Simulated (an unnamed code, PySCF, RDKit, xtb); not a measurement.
# CHGeZn: from the formula to a structure, part 2 of 2

Only the formula CHGeZn is given (odd number of electrons). Aim: find the structure of lowest free energy at 298.15 K, then its properties.

xtb, the unnamed code and PySCF; isolated molecules. The steps go on from the part before.

## (13) Frequencies after a tight-binding relaxation (GFN2-xTB)

Input file start.xyz:

```xyz
4
c831
C      0.273791    -0.154143     0.303237
Ge    -1.402833     0.339046     0.095690
Zn     0.380482    -0.755610     2.242620
H      1.284879    -0.299573    -0.085207
```

On the command line:

```
$ xtb start.xyz --gfn 2 --ohess tight --uhf 1
```

The log of the run, cut to the lines that bear on the results:

```text
* xtb version 6.7.1
[...]
          :  # basis functions                  19          :
[...]
          :  # electrons                        11          :
[...]
          :  Hamiltonian                  GFN2-xTB          :
[...]
          :  net charge                          0          :
          :  unpaired electrons                  1          :
[...]
   *** convergence criteria satisfied after 15 iterations ***
[...]
   *** GEOMETRY OPTIMIZATION CONVERGED AFTER 11 ITERATIONS ***
[...]
   *** convergence criteria satisfied after 3 iterations ***
[...]
         ::                     SUMMARY                     ::
         :::::::::::::::::::::::::::::::::::::::::::::::::::::
         :: total energy              -5.015087792175 Eh    ::
         :: gradient norm              0.000114499740 Eh/a0 ::
         :: HOMO-LUMO gap              2.160553754145 eV    ::
         ::.................................................::
         :: SCC energy                -5.060177423864 Eh    ::
         :: -> isotropic ES            0.013388939508 Eh    ::
         :: -> anisotropic ES          0.002237508988 Eh    ::
         :: -> anisotropic XC          0.001347069795 Eh    ::
         :: -> dispersion             -0.002944000413 Eh    ::
         :: repulsion energy           0.045089631689 Eh    ::
         :: add. restraining           0.000000000000 Eh    ::
         :: total charge              -0.000000000000 e     ::
         :::::::::::::::::::::::::::::::::::::::::::::::::::::
[...]
         6        1.0000           -0.2750011              -7.4832 (HOMO)
         7                         -0.1956021              -5.3226 (LUMO)
[...]
     #   Z          covCN         q      C6AA      α(0)
     1   6          2.613    -0.276    35.581     9.756
     2  32          0.927     0.102   286.401    36.194
     3  30          0.811     0.158   288.288    40.013
     4   1          0.925     0.016     2.795     2.614
[...]
molecular dipole:
                 x           y           z       tot (Debye)
 q only:       -0.157      -0.101       0.478
   full:       -0.136      -0.095       0.440       1.195
molecular quadrupole (traceless):
[...]
          | TOTAL ENERGY               -5.015087792168 Eh   |
          | TOTAL ENTHALPY             -4.997371379965 Eh   |
          | TOTAL FREE ENERGY          -5.032201208624 Eh   |
          | GRADIENT NORM               0.000114296702 Eh/α |
[...]
```

## (14) Electronic excitations (TD-PBE0/def2-SVPD)

Input file calc.py:

```python
# [Zn][CH]=[Ge]
from pyscf import gto, dft, tdscf

mol = gto.Mole()
mol.atom = 'C 0.273791 -0.154143 0.303237; Ge -1.402833 0.339046 0.095690; Zn 0.380482 -0.755610 2.242620; H 1.284879 -0.299573 -0.085207'
mol.max_memory = 1860
mol.verbose = 3
mol.spin = 1
mol.charge = 0
mol.basis = 'def2-svpd'
mol.build()

mf = dft.UKS(mol, xc='pbe0')
mf = mf.density_fit(auxbasis='def2-universal-jkfit')
mf.max_cycle = 100
mf.grids.level = 2
mf.kernel()
if not mf.converged:
    mf = mf.newton().run(mf.mo_coeff, mf.mo_occ)

etot = mf.e_tot
print('E(%s) = %.9f' % ('PBE0', etot))

td = tdscf.TDA(mf)
td.nstates = 5
td.kernel()
td.analyze()
roots = td.e * 27.211386
osc = td.oscillator_strength()
print('state   eV      nm      f')
for i, (w, f) in enumerate(zip(roots, osc), 1):
    print('%3d %9.4f %8.1f %9.5f' % (i, w, 1239.842 / w, f))
```

On the command line:

```
$ OMP_NUM_THREADS=1 python calc.py
```

The log of the run:

```text
WARN: HOMO -0.150454038786988 >= LUMO -0.150454038786981

converged SCF energy = -3893.91687335231  <S^2> = 0.75448788  2S+1 = 2.0044829
E(PBE0) = -3893.916873352
Excitation energies (eV)
[1.82928318 2.18740709 2.46761464 2.85605747 2.91712176]

** Excitation energies and oscillator strengths **
state   eV      nm      f
  1    1.8293    677.8   0.01224
  2    2.1874    566.8   0.00168
  3    2.4676    502.4   0.00000
  4    2.8561    434.1   0.00393
  5    2.9171    425.0   0.00031
```

The roots found:

```csv
excited state,energy (eV),strength
1,1.829,0.0122
2,2.187,0.0017
3,2.468,0.0000
4,2.856,0.0039
5,2.917,0.0003
```

## (15) The cation at the same geometry (PBE0/def2-TZVPD)

Input file input.yaml:

```yaml
crystal:
  periodic: [false, false, false]
  atoms:
    - {symbol: C, position_ang: [0.273791, -0.154143, 0.303237]}
    - {symbol: Ge, position_ang: [-1.402833, 0.339046, 0.095690]}
    - {symbol: Zn, position_ang: [0.380482, -0.755610, 2.242620]}
    - {symbol: H, position_ang: [1.284879, -0.299573, -0.085207]}
basis:
  gaussian:
    orbitals: def2-TZVPD
total_charge: 1
hamiltonian:
  xc: {name: PBE0}
```

On the command line:

```
$ dft run input.yaml --threads 1 --pin off --max-ram 2610MiB --events-out events.jsonl --progress --plain --runs-dir runs
```

The log of the run:

```text
Warning: RAYON_NUM_THREADS=1 ignored (pool sized by the plan → 1); use --threads N
[... 2 set-up lines as earlier in the session ...]
  parameter a = 0.25
  parameter kappa = 0.804
  parameter beta = 0.06672455060314922
  exchange = (1 - a)*pbe_x(kappa = kappa, mu = beta*pi^2/3) + a*exact_x
  correlation = pbe_c(beta = beta)
1188 factors; their error is unknown
mean field evaluation 1: about -105937.6029 eV, gradient 1.1e2 eV
mean field evaluation 2: about -105830.7245 eV, gradient 1.7e2 eV
mean field evaluation 4: about -105963.9908 eV, gradient 3.5e1 eV
mean field evaluation 8: about -105966.2105 eV, gradient 3.9e-1 eV
mean field evaluation 16: about -105966.5369 eV, gradient 1.5e-4 eV
mean field -105966.53690365 eV, -3894.1984045107 hartree, gradient 3.4e-5 eV, S^2 0.000000; 0 other end points of the search recorded, 0 dependent functions left out
reference -105966.53693320 eV, -3894.1984055965 hartree; 34, 34 occupied and 117, 117 virtual orbitals, 1188 factors
Total energy: -105966.53693320 eV, -3894.1984055965 hartree
```

Wall time 6 s (1 thread of Arm Neoverse V1, shared host).

Difference from the parent: 7.34 eV. Only this spin of the product was run; a higher spin can lie lower.

## (16) The anion at the same geometry (PBE0/def2-TZVPD)

Changes to input.yaml since step 15:

```diff
@@ -8,6 +8,5 @@
 basis:
-  gaussian:
-    orbitals: def2-TZVPD
-total_charge: 1
-hamiltonian:
-  xc: {name: PBE0}
+  gaussian: {orbitals: def2-TZVPD}
+total_charge: -1
+hamiltonian: {xc: pbe0}
+scf: {lower_state_search: off}
```

On the command line:

```
$ dft run input.yaml --threads 1 --pin off --max-ram 2610MiB --events-out events.jsonl --progress --plain --runs-dir runs
```

The log of the run, cut to the lines that bear on the results:

```text
Warning: RAYON_NUM_THREADS=1 ignored (pool sized by the plan → 1); use --threads N
[... 2 set-up lines as earlier in the session ...]
[...]
1188 factors; their error is unknown
[...]
mean field -105975.08939315 eV, -3894.5127027026 hartree, gradient 8.1e-6 eV, S^2 0.000000; 0 other end points of the search recorded, 0 dependent functions left out
reference -105975.08942893 eV, -3894.5127040176 hartree; 35, 35 occupied and 116, 116 virtual orbitals, 1188 factors
Total energy: -105975.08942893 eV, -3894.5127040176 hartree
Checks for a lower state left out: stability, starts, cluster_reference, orbital_swaps, neighbouring_geometries, increment
```

It took 3.9 s on 1 thread of Arm Neoverse V1, shared host.

Parent less the species with the added electron: 1.21 eV.

## (17) The quartet at the same geometry (PBE0/def2-TZVPD)

Changes to input.yaml since step 16:

```diff
@@ -9,4 +9,3 @@
   gaussian: {orbitals: def2-TZVPD}
-total_charge: -1
 hamiltonian: {xc: pbe0}
-scf: {lower_state_search: off}
+magnetization: {spin_polarized: true, initial_magnetization: 3}
```

On the command line:

```
$ dft run input.yaml --threads 1 --pin off --max-ram 2610MiB --events-out events.jsonl --progress --plain --runs-dir runs
```

The log of the run, cut to the lines that bear on the results:

```text
Warning: RAYON_NUM_THREADS=1 ignored (pool sized by the plan → 1); use --threads N
[... 7 set-up lines as earlier in the session ...]
1188 factors; their error is unknown
mean field evaluation 1: about -105957.7109 eV, gradient 5.2e1 eV
mean field evaluation 2: about -105899.7541 eV, gradient 9.5e1 eV
mean field evaluation 4: about -105969.2906 eV, gradient 1.9e1 eV
mean field evaluation 8: about -105970.4316 eV, gradient 4.2e-1 eV
mean field evaluation 16: about -105970.7625 eV, gradient 2.0e-2 eV
mean field evaluation 32: about -105971.6831 eV, gradient 4.2e-1 eV
mean field -105971.69035377 eV, -3894.3877903096 hartree, gradient 2.4e-5 eV, S^2 3.761711; 4 other end points of the search recorded, 0 dependent functions left out
reference -105971.69039267 eV, -3894.3877917391 hartree; 36, 33 occupied and 115, 118 virtual orbitals, 1188 factors
Total energy: -105971.69039267 eV, -3894.3877917391 hartree
```

It took 28 s on 1 thread of Arm Neoverse V1, shared host; peak memory 0.5 GiB.

It lies 2.19 eV above the doublet.

## (18) Stability of the SCF solution (PBE0/def2-SVP)

Input file input.py:

```python
from pyscf import gto, dft

mol = gto.M(
    atom=[
    ('C', (0.273791, -0.154143, 0.303237)),
    ('Ge', (-1.402833, 0.339046, 0.095690)),
    ('Zn', (0.380482, -0.755610, 2.242620)),
    ('H', (1.284879, -0.299573, -0.085207)),
],
    spin=1,
    basis='def2-svp',
    verbose=3,
    max_memory=1860,
)

mf = dft.UKS(mol)
mf.xc = 'pbe0'
mf = mf.density_fit(auxbasis='def2-universal-jkfit')
mf.max_cycle = 100
mf.grids.level = 3
mf.kernel()
if not mf.converged:
    mf = mf.newton().run(mf.mo_coeff, mf.mo_occ)

e_tot = mf.e_tot
print('E(%s) = %.9f' % ('PBE0', e_tot))
mo_i, mo_e, stable_i, stable_e = mf.stability(internal=True, external=True, return_status=True)
print('stable: internal', stable_i, 'external', stable_e)
```

On the command line:

```
$ OMP_NUM_THREADS=1 python input.py
```

The log of the run:

```text
WARN: HOMO -0.149915579361854 >= LUMO -0.149915579361837

converged SCF energy = -3893.90429560994  <S^2> = 0.75447989  2S+1 = 2.0044749
E(PBE0) = -3893.904295610
<class 'pyscf.df.df_jk.DFUKS'> wavefunction is stable in the internal stability analysis
<class 'pyscf.df.df_jk.DFUKS'> wavefunction is stable in the real -> complex stability analysis
<class 'pyscf.df.df_jk.DFUKS'> wavefunction has an UHF/UKS -> GHF/GKS instability
stable: internal True external False
```

The stability test raises a flag; for an open shell a flag towards a general spinor solution can be the free rotation of the spin.

## (19) Summary of results

This closing draws on all 2 parts.

```
                                                      quantity                                                                   value
                                        lowest structure found                                              [Zn][CH]=[Ge], doublet, Cs
                                                        funnel  15 starts, 5 minima at GFN2-xTB, 4 screening runs, 3 relaxed, 1 ranked
harmonic wavenumbers, lowest and highest (PBE0-D3(BJ)/pcseg-1)                                                        73 and 3207 cm⁻¹
                           rotational constants, same geometry                                            0.8794, 0.05448, 0.0513 cm⁻¹
                               dipole moment (PBE0/def2-TZVPD)                                                                  0.32 D
          HOMO energy (highest over α and β) (PBE0/def2-TZVPD)                                                                -5.43 eV
           LUMO energy (lowest over α and β) (PBE0/def2-TZVPD)                                                                -2.79 eV
                         lowest excitation (TD-PBE0/def2-SVPD)                                                     1.83 eV (f = 0.012)
            vertical ionisation energy (to the singlet cation)                                                                 7.34 eV
                                    vertical electron affinity                                                                 1.21 eV
                                 vertical quartet less doublet                                                                +2.19 eV
```

**Reading.** The lowest structure found is `[Zn][CH]=[Ge]`. Only this structure reached the final ranking, so no rival was compared at the last level. The stability test raises a flag; for an open shell a flag towards a general spinor solution can be the free rotation of the spin. Lowest found is not proven lowest: the search is finite, and each finalist counts with one conformer.
